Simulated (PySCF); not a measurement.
**BNH2Cl2 (SMILES NB(Cl)Cl) at 5 levels**

We compute a comparison of 5 runs (HF/def2-SVP, PBE/aug-cc-pVDZ, MP2/6-31G, MP2/def2-SVPD, MP2/def2-TZVP) of BNH2Cl2. 

Program for the calculation: PySCF 2.14.0.

## 1. The molecule

BNH2Cl2 has 6 atoms, charge 0, and is taken as a singlet. SMILES: `NB(Cl)Cl`. The coordinates come from a PBE0-D4/def2-TZVP relaxation.

Bond lengths: N1–B2 1.384 Å, B2–Cl3 1.761 Å, B2–Cl4 1.761 Å, N1–H5 1.005 Å, N1–H6 1.005 Å. Angles: N1–B2–Cl3 120.3°, N1–B2–Cl4 120.3°, Cl3–B2–Cl4 119.5°, B2–N1–H5 122.3°, B2–N1–H6 122.3°, H5–N1–H6 115.3°.

## 2. Energy and gradient at HF/def2-SVP (run 1)

The input, job.py:

```python
from pyscf import gto

system = gto.M(
    atom='''
N      0.906124     1.015728     0.667451
B     -0.621720    -0.756835    -0.499644
Cl    -3.851640    -0.123777    -0.992106
Cl     0.647987    -3.664368    -1.504789
H      2.755788     0.715639     0.977555
H      0.243208     2.692860     1.263849
''',
    max_memory=1860,
    basis='def2-svp',
    verbose=4,
    charge=0,
    unit='bohr',
)

calc0 = system.RHF()
calc0.conv_tol = 1e-10
calc0.kernel()
if not calc0.converged:
    calc0 = calc0.newton().run(calc0.mo_coeff, calc0.mo_occ)

e_final = calc0.e_tot
print('Final energy', e_final)
grad = calc0.nuc_grad_method().kernel()
calc0.analyze()
```

Run with:

```sh
$ OMP_NUM_THREADS=1 python job.py
```

What it wrote:

```text
PySCF version 2.14.0

[... 61 lines left out ...]
Final energy -999.0929333497427
[... 24 lines left out ...]
MO #4   energy= -10.5504522101777  occ= 2
[... 9 lines left out ...]
MO #14  energy= -1.10869962722206  occ= 2
[... 9 lines left out ...]
MO #24  energy= -0.435502005719349 occ= 2
[... 9 lines left out ...]
MO #34  energy= 0.648493281539942  occ= 0
[... 9 lines left out ...]
MO #44  energy= 1.01417094586146   occ= 0
[... 9 lines left out ...]
MO #54  energy= 1.30193120035536   occ= 0
[... 9 lines left out ...]
MO #64  energy= 2.00630006723552   occ= 0
[... 9 lines left out ...]
MO #74  energy= 3.71979105118926   occ= 0
[... 83 lines left out ...]
Dipole moment(X, Y, Z, Debye):  1.72362,  2.00030,  1.31687
```

Run time: 8.7 s. Hardware: 1 thread of Intel Xeon at 2.50GHz (Skylake/Cascade Lake), shared host; peak memory 0.15 GiB.

## 3. Energy and gradient at PBE/aug-cc-pVDZ (run 2)

The input, job.py:

```python
from pyscf import gto, dft

system = gto.M(
    atom=[
    ('N', (0.479500, 0.537500, 0.353200)),
    ('B', (-0.329000, -0.400500, -0.264400)),
    ('Cl', (-2.038200, -0.065500, -0.525000)),
    ('Cl', (0.342900, -1.939100, -0.796300)),
    ('H', (1.458300, 0.378700, 0.517300)),
    ('H', (0.128700, 1.425000, 0.668800)),
],
    verbose=4,
    max_memory=1860,
    basis='aug-cc-pvdz',
)

mf = dft.RKS(system)
mf.xc = 'pbe'
mf.conv_tol = 1e-10
mf.grids.level = 5
mf.kernel()
if not mf.converged:
    mf = mf.newton().run(mf.mo_coeff, mf.mo_occ)

energy = mf.e_tot
print('E(%s) = %.9f' % ('PBE', energy))
grad = mf.nuc_grad_method().kernel()
dip = mf.dip_moment()
pop, q = mf.mulliken_pop()
```

Run with:

```sh
$ OMP_NUM_THREADS=1 python job.py
```

What it wrote:

```text
PySCF version 2.14.0

[... 77 lines left out ...]
converged SCF energy = -1000.88456779788
[... 14 lines left out ...]
Dipole moment(X, Y, Z, Debye):  1.62994,  1.89154,  1.24526
[... 125 lines left out ...]
charge of    5H =     -0.04773
```

It took 75 s on 1 thread of Intel Xeon at 2.50GHz (Skylake/Cascade Lake), shared host; peak memory 1.2 GiB.

Runs 3 to 4 aren't shown in full; the table further down has their settings and results.

## 4. Energy and gradient at MP2/def2-TZVP (run 5)

The input, input.xyz:

```xyz
6
BCl2H2N
N      0.479500     0.537500     0.353200
B     -0.329000    -0.400500    -0.264400
Cl    -2.038200    -0.065500    -0.525000
Cl     0.342900    -1.939100    -0.796300
H      1.458300     0.378700     0.517300
H      0.128700     1.425000     0.668800
```

The input, run.py:

```python
import pyscf.grad
from pyscf import gto, scf, mp

system = gto.Mole()
system.atom = 'input.xyz'
system.basis = 'def2-tzvp'
system.charge = 0
system.max_memory = 1860
system.verbose = 4
system.build()

mf = scf.RHF(system)
mf.conv_tol = 1e-10
mf.kernel()
if not mf.converged:
    mf = mf.newton().run(mf.mo_coeff, mf.mo_occ)

pt = mp.MP2(mf, frozen=12).run()
etot = pt.e_tot
print('E(%s) = %.9f' % ('MP2', etot))
grad = pt.Gradients().kernel()
dip = mf.dip_moment()
pop, q = mf.mulliken_pop()
```

Run with:

```sh
$ OMP_NUM_THREADS=1 python run.py
```

What it wrote:

```text
PySCF version 2.14.0

[... 62 lines left out ...]
converged SCF energy = -999.495652414514
[... 18 lines left out ...]
Dipole moment(X, Y, Z, Debye):  1.62848,  1.88990,  1.24417
[... 155 lines left out ...]
charge of    5H =      0.26776
```

Run time: 2.5 min. Hardware: 1 thread of Intel Xeon at 2.50GHz (Skylake/Cascade Lake), shared host; peak memory 2 GiB.

## 5. Overview of the runs

| run | level | integration grid | frozen core orbitals | energy (Eh) | dipole moment (D) of the reference | HOMO energy (eV) | LUMO energy (eV) | wall time |
| --- | --- | --- | --- | --- | --- | --- | --- | --- |
| 1 | HF/def2-SVP | – | – | -999.092933 | 2.95 | -11.85 | 4.56 | 8.7 s |
| 2 | PBE/aug-cc-pVDZ | 5 | – | -1000.884568 | 2.79 | -7.23 | -0.93 | 75 s |
| 3 | MP2/6-31G | – | 12 | -999.569567 | 3.59 | -12.13 | 4.12 | 11 s |
| 4 | MP2/def2-SVPD | – | 12 | -999.664980 | 2.85 | -12.06 | 1.56 | 42 s |
| 5 | MP2/def2-TZVP | – | 12 | -1000.170194 | 2.79 | -11.95 | 3.22 | 2.5 min |

## 6. Summary of results

| quantity | value |
| --- | --- |
| run 5: total energy | -1000.17019 Eh |
| run 5: dipole moment (Hartree–Fock density) | 2.79 D |
| run 5: HOMO energy (Hartree–Fock orbitals) | -11.95 eV |
| run 5: LUMO energy (Hartree–Fock orbitals) | 3.22 eV |
| run 5: HOMO–LUMO gap (Hartree–Fock orbitals) | 15.17 eV |
| run 5: correlation energy (12 core orbitals frozen) | -674.5 mEh |
| run 5: largest force on an atom | 0.186 eV/Å |

All runs together took 4.8 min, the longest 2.5 min.
